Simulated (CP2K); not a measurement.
Crystal: MoSe.

```
Mo Se
1.0
     4.09115    0.00000    0.00000
     2.04557    3.54304    0.00000
     2.04557    1.18101    3.34041
Mo Se
1 1
Direct
  0.00000 0.00000 0.00000
  0.50000 0.50000 0.50000
```

The cell was built by a generator and needn't be a form met in nature.

- Program: CP2K 2026.2
- Task: relaxation of cell and atoms
- Functional: PBE
- Potentials or basis: POTENTIAL_UZH Mo GTH-PBE-q14, Se GTH-PBE-q6; DZVP-MOLOPT-PBE-GTH basis
- Density cutoff: 6123 eV
- k mesh: 6 × 6 × 6
- Occupations: fermi-dirac, width 0.05 eV
- Spin: no spin polarisation

At the start: pressure -19.1 GPa; volume 24.21 Å³/atom.

Where does the relaxation end?

Over 8 steps the energy falls by 495.6 meV/atom and the volume is 18.07 Å³/atom (-25.4 %); space group C2/m (No. 12, to 0.05 Å).

The path:
| step | energy change (eV) | largest force (eV/Å) | volume (Å³) |
| --- | --- | --- | --- |
| 1 | 0.0000 | 0.0000 | 48.42 |
| 2 | -0.0775 | 0.0000 | 47.76 |
| 3 | -0.8927 | 0.0000 | 39.15 |
| 4 | -0.9420 | 0.0000 | 33.98 |
| 5 | -0.9887 | 0.0000 | 36.47 |
| 6 | -0.9910 | 0.0000 | 36.17 |
| 7 | -0.9912 | 0.0000 | 36.14 |
| 8 | -0.9911 | 0.0000 | 36.14 |

Final structure:
```
Mo Se
1.0
     3.79400    0.00000    0.00000
     2.04498    3.19992    0.00000
     2.04498    1.18033    2.97648
Mo Se
1 1
Direct
  0.00000 0.00000 0.00000
  0.50000 0.50000 0.50000
```

Caveat: the volume moved by over 15 % at a fixed basis, so the end points are rough; the basis of atomic orbitals isn't converged, which shifts pressures, moduli and gaps; the run breaks the cell's symmetry a little.

The PBE cell relaxation behind this (2 atoms in its input) took 3.3 min on one thread of Intel Xeon 6975P-C (Granite Rapids). The command was `OMP_NUM_THREADS=1 cp2k.psmp -i mose_vcrelax.inp -o mose_vcrelax.out`. The host was shared, so the time is rough.
